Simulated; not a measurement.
# CH5AlO2Si: the cost of one run

Program: an electronic-structure code through its Python package. Level of theory: MP2/def2-TZVP. These are calculated values, not measurements.

## (1) Starting point

Bond lengths: O1–C2 1.328 Å, C2–Al3 1.964 Å, C2–O4 1.318 Å, O4–Si5 1.780 Å, Al3–H6 1.582 Å, Al3–H7 1.651 Å, Si5–H8 1.454 Å, Si5–H9 1.523 Å, Si5–H10 1.476 Å. Angles: O1–C2–Al3 119.9°, O1–C2–O4 121.6°, Al3–C2–O4 118.5°, C2–Al3–H6 121.7°, C2–Al3–H7 118.4°, H6–Al3–H7 119.8°, C2–O4–Si5 125.2°, O4–Si5–H8 108.3°, O4–Si5–H9 107.2°, O4–Si5–H10 111.8°, H8–Si5–H9 110.2°, H8–Si5–H10 112.3°, H9–Si5–H10 107.0°.

Input file ch5alo2si.xyz:

```xyz
10

O     1.58310   -0.65630    0.09000
C     0.65680    0.24410   -0.21900
Al    1.17450    1.91370   -1.11520
O    -0.61590    0.04980    0.06470
Si   -1.28400   -1.41020    0.83240
H     0.11060    3.02450   -1.48410
H     2.77400    2.17060   -1.43350
H    -0.91670   -2.56070    0.02310
H    -0.65650   -1.52010    2.21630
H    -2.74290   -1.30660    1.02800
```

## (2) Script

File ch5alo2si.py:

```python
# -*- coding: utf-8 -*-
'''Vertical ionisation energy of CH5AlO2Si.'''

import dft as az


def total_energy(molecule, charge=0, unpaired=0):
    calc = molecule.calculation().basis(gaussian='def2-TZVP').correlation('mp2')
    if charge:
        calc = calc.charge(charge)
    if unpaired:
        calc = calc.spin('collinear', total=unpaired)
    report = calc.run(threads=1, backend='cpu').report
    if report['published_state_doubts']:
        print('  doubts:', report['published_state_doubts'])
    return report['free_energy_ev']


def main():
    system = az.Crystal.molecule_from_extxyz('ch5alo2si.xyz')

    # delta-SCF style differences, no relaxation
    parent = total_energy(system, 0, 0)
    cation = total_energy(system, 1, 1)
    print(f'E(N)   = {parent:.5f} eV')
    print(f'E(N-1) = {cation:.5f} eV  (1 unpaired)')
    print(f'vertical ionisation energy {cation - parent:.3f} eV')


if __name__ == '__main__':
    main()
```

## (3) The input behind the calls

The engine receives this input (first run):

```yaml
crystal:
  periodic: [false, false, false]
  atoms:
    - { symbol: O, position_ang: [1.5831, -0.6563, 0.09] }
    - { symbol: C, position_ang: [0.6568, 0.2441, -0.219] }
    - { symbol: Al, position_ang: [1.1745, 1.9137, -1.1152] }
    - { symbol: O, position_ang: [-0.6159, 0.0498, 0.0647] }
    - { symbol: Si, position_ang: [-1.284, -1.4102, 0.8324] }
    - { symbol: H, position_ang: [0.1106, 3.0245, -1.4841] }
    - { symbol: H, position_ang: [2.774, 2.1706, -1.4335] }
    - { symbol: H, position_ang: [-0.9167, -2.5607, 0.0231] }
    - { symbol: H, position_ang: [-0.6565, -1.5201, 2.2163] }
    - { symbol: H, position_ang: [-2.7429, -1.3066, 1.028] }
basis:
  gaussian:
    orbitals: def2-TZVP
correlation:
  method: mp2
```

## (4) Running it

Run with:

```console
> python ch5alo2si.py
```

**Question.** How long does this script take on 1 thread of Arm Neoverse V1, shared host, and how much memory does it need?

About 39 s, with a peak of 0.55 GiB.
